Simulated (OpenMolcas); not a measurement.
**Mn⁴⁺ with 6 ligands (bromide): CASSCF levels and susceptibility**

Aim: the ligand-field states of Mn⁴⁺ in this surrounding, its lowest levels with spin-orbit coupling and its magnetic susceptibility.

Program: OpenMolcas 26.06. Level of theory: state-averaged CASSCF, spin-orbit coupling by RASSI with atomic mean-field integrals. These are calculated values, not measurements, unless marked.

1 further run of the same task is left out (it didn't finish).

## Step 1: What is computed

- Species: Mn⁴⁺ (manganese, Z = 25, 21 electrons)
- Basis: ANO-RCC-VDZP [5s4p2d1f], 196 functions with the ligands
- Scalar Hamiltonian: DKH2, point nucleus
- Inactive shells: 1s 2s 2p 3s 3p of the metal, and all ligand shells
- Active space: 3 electrons in 5 orbitals (3d)
- Some configurations of this space: 3d³
- Orbitals: optimised for each spin and parity, averaged over all roots

Outer shells as boxes (Hund's rule):

3d3
```
3d [↑ ][↑ ][↑ ][  ][  ]
```

Mn⁴⁺ is taken with 6 ligands (bromide) in octahedron coordination (Oh) at 2.58 Å. A charge of +0.333 e stands 3.2 Å behind each ligand. Ligand basis ANO-RCC-VDZP. The distances are assumed, not relaxed.

```xyz
7

Mn    0.0000    0.0000    0.0000
Br    2.5800    0.0000    0.0000
Br    0.0000    2.5800    0.0000
Br   -2.5800    0.0000    0.0000
Br    0.0000   -2.5800    0.0000
Br    0.0000    0.0000    2.5800
Br    0.0000    0.0000   -2.5800
```

Each step is its own input file, run in one work folder so that later steps find the files of earlier ones. Labels, J, g values, rates, χT and fits are worked out afterwards by a script from the matrices that RASSI stores. The input lists half of the charges; inversion (Group=XYZ) makes the rest.

## Step 2: GATEWAY and SEWARD: basis and integrals

Input file a.inp:

```
&GATEWAY
Coord
7

Mn 0.0 0.0 0.0
Br 2.580000 0.000000 0.000000
Br 0.000000 2.580000 0.000000
Br -2.580000 0.000000 0.000000
Br 0.000000 -2.580000 0.000000
Br 0.000000 0.000000 2.580000
Br 0.000000 0.000000 -2.580000
Basis=Mn.ANO-RCC-VDZP,Br.ANO-RCC-VDZP
Group=XYZ
NoMove
AngMom=0.0 0.0 0.0
AMFI
RICD
XField
3 Angstrom 0
5.780000 0.000000 0.000000 0.333333
0.000000 5.780000 0.000000 0.333333
0.000000 0.000000 5.780000 0.333333
&SEWARD
```

Run with:

```console
$ OMP_NUM_THREADS=1 MOLCAS_MEM=2457 MOLCAS_PROJECT=a pymolcas a.inp > a.log
```

Output:

```text
Basis set label: MN.ANO-RCC...5S4P2D1F.

      Electronic valence basis set:
      ------------------
      Associated Effective Charge  25.000000 au
      Associated Actual Charge     25.000000 au
      Nuclear Model: Point charge

      Shell  nPrim  nBasis  Cartesian Spherical Contaminant
         s      21       5        X
         p      15       4        X
         d      10       2                 X
         f       6       1                 X
                  Relativistic Douglas-Kroll-Hess integrals:
                    - DKH order of Hamiltonian: 2
                    - DKH order of Properties : 0
                  Atomic mean-field integrals
```

## Step 3: Reference wave functions, quartets of even parity, 10 roots

Input file a.inp:

```
&RASSCF
FileOrb=start.orb
Symmetry=1
Spin=4
nActEl=3 0 0
Inactive=57 60
Ras2=5 0
CIRoot=10 10 1
SDav=10
CIMx=300
Iter=150 100
PrWF=0.3
OrbListing=Nothing
MaxOrb=0
LevShft=1.0
>>> COPY $Project.JobIph JOB001
```

Run with:

```console
$ OMP_NUM_THREADS=1 MOLCAS_MEM=2457 MOLCAS_PROJECT=a pymolcas a.inp > a.log
```

start.orb holds start orbitals that the driver prepared beforehand, or those of the step before.

Output (excerpt; [...] marks lines left out):

```text
[...]
      Number of active orbitals                  5
[...]
      Spin quantum number                      1.5
[...]
      Active orbitals                            5   0
[...]
      Number of CSFs                            10
      Number of root(s) required                10
[...]
      Convergence after 21 iterations
[...]
      Natural orbitals and occupation numbers for root  1
      sym 1:   1.000000  -0.000000   1.000000   1.000000   0.000000
      Natural orbitals and occupation numbers for root  2
      sym 1:   1.000000   0.999902   0.999902   0.000098   0.000098
      Natural orbitals and occupation numbers for root  3
      sym 1:   1.000000   0.000183   0.999817   0.999817   0.000183
::    RASSCF root number  1 Total energy: -16783.69099409
::    RASSCF root number  2 Total energy: -16783.65626319
::    RASSCF root number  3 Total energy: -16783.65626319
[...]
::    RASSCF root number  7 Total energy: -16783.62286008
::    RASSCF root number  8 Total energy: -16783.53785582
::    RASSCF root number  9 Total energy: -16783.53785582
::    RASSCF root number 10 Total energy: -16783.53785582
```

## Step 4: Reference wave functions, doublets of even parity, 40 roots

Input file a.inp:

```
&RASSCF
FileOrb=start.orb
Symmetry=1
Spin=2
nActEl=3 0 0
Inactive=57 60
Ras2=5 0
CIRoot=40 40 1
SDav=40
CIMx=300
Iter=150 100
PrWF=0.3
OrbListing=Nothing
MaxOrb=0
LevShft=1.0
>>> COPY $Project.JobIph JOB002
```

Run with:

```console
$ OMP_NUM_THREADS=1 MOLCAS_MEM=2457 MOLCAS_PROJECT=a pymolcas a.inp > a.log
```

Output (excerpt; [...] marks lines left out):

```text
[...]
      Number of active orbitals                  5
[...]
      Spin quantum number                      0.5
[...]
      Active orbitals                            5   0
[...]
      Number of CSFs                            40
      Number of root(s) required                40
[...]
      Convergence after 18 iterations
[...]
      Natural orbitals and occupation numbers for root  1
      sym 1:   0.929324   0.998325   0.999312   0.051260   0.021780
      Natural orbitals and occupation numbers for root  2
      sym 1:   1.021983   0.952982   0.951995   0.021780   0.051260
      Natural orbitals and occupation numbers for root  3
      sym 1:   0.859776   0.996952   0.993221   0.073831   0.076220
::    RASSCF root number  1 Total energy: -16783.59930672
::    RASSCF root number  2 Total energy: -16783.59930672
::    RASSCF root number  3 Total energy: -16783.59694564
[...]
::    RASSCF root number 27 Total energy: -16783.50108673
::    RASSCF root number 28 Total energy: -16783.49032322
::    RASSCF root number 29 Total energy: -16783.49032322
::    RASSCF root number 30 Total energy: -16783.49032322
```

## Step 5: State interaction with spin-orbit coupling

Input file a.inp:

```
&RASSI
NrOfJobIphs=2 10 40
1 2 3 4 5 6 7 8 9 10
1 2 3 4 5 6 7 8 9 10 11 12 13 14 15 16 17 18 19 20 21 22 23 24 25 26 27
28 29 30 31 32 33 34 35 36 37 38 39 40
IphNames
JOB001
JOB002
EJob
SpinOrbit
DIPRint=1.0
SOCoupling=1000.0
Subsets=2
Property=9
'ANGMOM' 1 'ANGMOM' 2 'ANGMOM' 3 'MLTPL  1' 1 'MLTPL  1' 2 'MLTPL  1' 3
'AMFI' 1 'AMFI' 2 'AMFI' 3
SOProperty=3
'ANGMOM' 1 'ANGMOM' 2 'ANGMOM' 3
```

Run with:

```console
$ OMP_NUM_THREADS=1 MOLCAS_MEM=2457 MOLCAS_PROJECT=a pymolcas a.inp > a.log
```

Output:

```text
SPIN-FREE ENERGIES:
  (Shifted by EMIN (a.u.) =     -16783.6909940947)

 SF State       Relative EMIN(au)   Rel lowest level(eV)    D:o, cm**(-1)

     1             0.0000000000        0.0000000000              0.0000
     2             0.0347309025        0.9450760028           7622.5520
     3             0.0347309025        0.9450760028           7622.5520
     4             0.0347309025        0.9450760028           7622.5520
     5             0.0681340130        1.8540209446          14953.6874
     6             0.0681340140        1.8540209723          14953.6876
     7             0.0681340148        1.8540209920          14953.6878
    11             0.0916873755        2.4949405892          20123.0529
    12             0.0916873755        2.4949405892          20123.0529
    13             0.0940484585        2.5591889311          20641.2508
    14             0.0940484585        2.5591889311          20641.2508
    15             0.0940484585        2.5591889311          20641.2508
    16             0.0951316931        2.5886652461          20878.9933
    17             0.0951316931        2.5886652461          20878.9933
    18             0.0951316931        2.5886652461          20878.9933
    19             0.1098206857        2.9883730966          24102.8545
    20             0.1152422935        3.1359025614          25292.7599
    21             0.1152422940        3.1359025745          25292.7600
    22             0.1152422946        3.1359025898          25292.7601
    23             0.1261823148        3.4335957060          27693.8170
    24             0.1261823148        3.4335957060          27693.8170
    25             0.1261823153        3.4335957184          27693.8171
    26             0.1336173603        3.6359136008          29325.6209
    27             0.1336173603        3.6359136008          29325.6209
    28             0.1336173608        3.6359136139          29325.6210
    29             0.1338107491        3.6411759782          29368.0648
    30             0.1338107496        3.6411759922          29368.0649
    10             0.1531382768        4.1671047986          33609.9668
     8             0.1531382768        4.1671047986          33609.9668
     9             0.1531382768        4.1671047986          33609.9668
    31             0.1749921170        4.7617780860          38406.3304
    32             0.1749921181        4.7617781143          38406.3306
    33             0.1749921181        4.7617781143          38406.3306
    34             0.1773885458        4.8269882360          38932.2857
    35             0.1899073674        5.1676427244          41679.8494
    36             0.1899073681        5.1676427446          41679.8496
    37             0.1899073686        5.1676427572          41679.8497
    38             0.2006708746        5.4605326783          44042.1662
    39             0.2006708746        5.4605326783          44042.1662
    40             0.2006708746        5.4605326783          44042.1662
Eigenvalues of complex Hamiltonian:
   -----------------------------------
  (Shifted by EMIN (a.u.) =     -16783.6909940947)

 SO State       Relative EMIN(au)   Rel lowest level(eV)    D:o, cm**(-1)

     1            -0.0000542303        0.0000000000              0.0000
     2            -0.0000542303        0.0000000000              0.0000
     3            -0.0000542303        0.0000000000              0.0000
     4            -0.0000542303        0.0000000000              0.0000
     5             0.0339587858        0.9255413188           7464.9942
     6             0.0339587858        0.9255413188           7464.9942
     7             0.0344032195        0.9376349754           7562.5361
     8             0.0344032195        0.9376349754           7562.5361
     9             0.0344032194        0.9376349744           7562.5361
    10             0.0344032194        0.9376349744           7562.5361
    11             0.0350923658        0.9563876036           7713.7862
    12             0.0350923658        0.9563876036           7713.7862
    13             0.0350923659        0.9563876050           7713.7862
    14             0.0350923659        0.9563876050           7713.7862
    15             0.0351556374        0.9581093105           7727.6727
    16             0.0351556374        0.9581093105           7727.6727
    17             0.0678862585        1.8487548829          14911.2137
    18             0.0678862585        1.8487548829          14911.2137
    19             0.0680444407        1.8530592414          14945.9307
    20             0.0680444407        1.8530592414          14945.9307
    21             0.0680444416        1.8530592649          14945.9309
    22             0.0680444416        1.8530592649          14945.9309
    23             0.0682071290        1.8574862137          14981.6367
    24             0.0682071290        1.8574862137          14981.6367
    25             0.0682609670        1.8589512215          14993.4528
    26             0.0682609670        1.8589512215          14993.4528
    27             0.0682609680        1.8589512473          14993.4530
    28             0.0682609680        1.8589512473          14993.4530
    29             0.0916397061        2.4951191200          20124.4929
    30             0.0916397061        2.4951191200          20124.4929
    31             0.0916397061        2.4951191199          20124.4929
    32             0.0916397061        2.4951191199          20124.4929
    33             0.0938207912        2.5544694694          20603.1857
    34             0.0938207912        2.5544694694          20603.1857
    35             0.0938207912        2.5544694705          20603.1858
    36             0.0938207912        2.5544694705          20603.1858
    37             0.0943772187        2.5696106339          20725.3075
    38             0.0943772187        2.5696106339          20725.3075
    39             0.0946145489        2.5760687182          20777.3954
    40             0.0946145489        2.5760687182          20777.3954
    41             0.0953574137        2.5962830983          20940.4354
Weights of the five most important spin-orbit-free states for each spin-orbit state.

 SO State  Total energy (au)           Spin-free states, spin, and weights
 -------------------------------------------------------------------------------------------------------
    1        -0.000054       1 1.5  0.9990    2 1.5  0.0004    4 1.5  0.0003   17 0.5  0.0001    3 1.5  0.0001
    2        -0.000054       1 1.5  0.9990    2 1.5  0.0004    3 1.5  0.0002    4 1.5  0.0002   17 0.5  0.0001
    3        -0.000054       1 1.5  0.9990    3 1.5  0.0004    4 1.5  0.0002    2 1.5  0.0001   16 0.5  0.0001
    4        -0.000054       1 1.5  0.9990    3 1.5  0.0003    4 1.5  0.0003    2 1.5  0.0001   16 0.5  0.0001
    5         0.033959       2 1.5  0.3332    3 1.5  0.3332    4 1.5  0.3332    7 1.5  0.0001    6 1.5  0.0001
    6         0.033959       2 1.5  0.3332    3 1.5  0.3332    4 1.5  0.3332    7 1.5  0.0001    6 1.5  0.0001
    7         0.034403       4 1.5  0.5712    3 1.5  0.2875    2 1.5  0.1395    1 1.5  0.0007    5 1.5  0.0003
    8         0.034403       4 1.5  0.5712    3 1.5  0.2875    2 1.5  0.1395    1 1.5  0.0007    5 1.5  0.0003
    9         0.034403       2 1.5  0.5259    3 1.5  0.3779    4 1.5  0.0943    1 1.5  0.0007    7 1.5  0.0003
   10         0.034403       2 1.5  0.5259    3 1.5  0.3779    4 1.5  0.0943    1 1.5  0.0007    7 1.5  0.0003
   11         0.035092       4 1.5  0.5702    3 1.5  0.2897    2 1.5  0.1382    7 1.5  0.0007    6 1.5  0.0006
   12         0.035092       4 1.5  0.5702    3 1.5  0.2897    2 1.5  0.1382    7 1.5  0.0007    6 1.5  0.0006
```

These steps took 82 s in all on 1 thread of Arm Neoverse V1, shared host.

States without spin-orbit coupling:

| state | degeneracy | E (cm-1) |
| --- | --- | --- |
| 4A2 | 1 | 0 |
| quartet | 3 | 7623 |
| quartet | 3 | 14954 |
| 2E | 2 | 20123 |
| doublet | 3 | 20641 |
| doublet | 3 | 20879 |
| doublet | 1 | 24103 |
| 2T1 | 3 | 25293 |
| doublet | 3 | 27694 |
| 2T1 | 3 | 29326 |
| 2E | 2 | 29368 |
| 4T1 | 3 | 33610 |
| doublet | 3 | 38406 |
| doublet | 1 | 38932 |
| 2T2 | 3 | 41680 |
| 2T2 | 3 | 44042 |
| 2T1 | 3 | 48549 |
| 2E | 2 | 54429 |
| doublet | 3 | 62350 |
| 2E | 2 | 76418 |

With spin-orbit coupling:

| E (cm-1) | Degeneracy | Label | 2S+1 | g |
| --- | --- | --- | --- | --- |
| 0.0 | 4 | Γ8 | 4 |  |
| 7465 | 2 |  | 4 | 2.96 2.96 2.96 |
| 7563 | 4 | Γ8 | 4 |  |
| 7714 | 4 | Γ8 | 4 |  |
| 7728 | 2 |  | 4 | 2.37 2.37 2.37 |
| 14911 | 2 | Γ6 | 4 | 3.37 3.37 3.37 |
| 14946 | 4 | Γ8 | 4 |  |
| 14982 | 2 | Γ7 | 4 | 1.94 1.94 1.94 |
| 14993 | 4 | Γ8 | 4 |  |
| 20124 | 4 | Γ8 | 2 |  |
| 20603 | 4 | Γ8 | 2 |  |
| 20725 | 2 |  | 2 | 0.69 0.69 0.69 |
| 20777 | 2 |  | 2 | 0.58 0.58 0.58 |
| 20940 | 4 | Γ8 | 2 |  |
| 24112 | 2 |  | 2 | 2.38 2.38 2.38 |
| 25042 | 2 |  | 2 | 0.52 0.52 0.52 |
| 25451 | 4 | Γ8 | 2 |  |
| 27663 | 4 | Γ8 | 2 |  |
| 27822 | 2 |  | 2 | 2.58 2.58 2.58 |
| 29261 | 4 | Γ8 | 2 |  |
| 29356 | 2 | Γ6 | 2 | 0.29 0.29 0.29 |
| 29448 | 4 | Γ8 | 2 |  |
| 33498 | 2 |  | 4 | 1.69 1.69 1.69 |
| 33501 | 4 | Γ8 | 4 |  |

Principal g values are given for doublets only; a zero marks a field direction without first-order Zeeman splitting.

Powder χT (cm³ K/mol): 1.81 at 2 K, 1.81 at 5 K, 1.81 at 10 K, 1.81 at 20 K, 1.82 at 50 K, 1.82 at 100 K, 1.83 at 150 K, 1.83 at 200 K, 1.84 at 250 K, 1.85 at 300 K.

The orbitals of the open shell are 59 to 96 % metal; the Mulliken charge of the metal is +0.43 e.

## Step 6: Outcome

| quantity | value |
| --- | --- |
| method | CASSCF |
| spin-free ground state | 4A2, 1-fold in its orbital part |
| first state of the same spin within the active space | quartet at 7620 cm⁻¹ |
| lowest level | 4-fold Γ8 |
| next level | 7465.0 cm⁻¹ |
| χT at 300 K | 1.85 cm³ K/mol |
| effective moment at 300 K | 3.84 μB |

What this shows: The spin-free ground state (4A2) is 1-fold and keeps the highest spin of the shell. χT at 300 K is 1.85, against 1.88 cm³ K/mol for the spin alone; near agreement at one temperature doesn't show that the orbital moment is quenched. The bonds are covalent and no ligand orbital is active, so the numbers are rough.
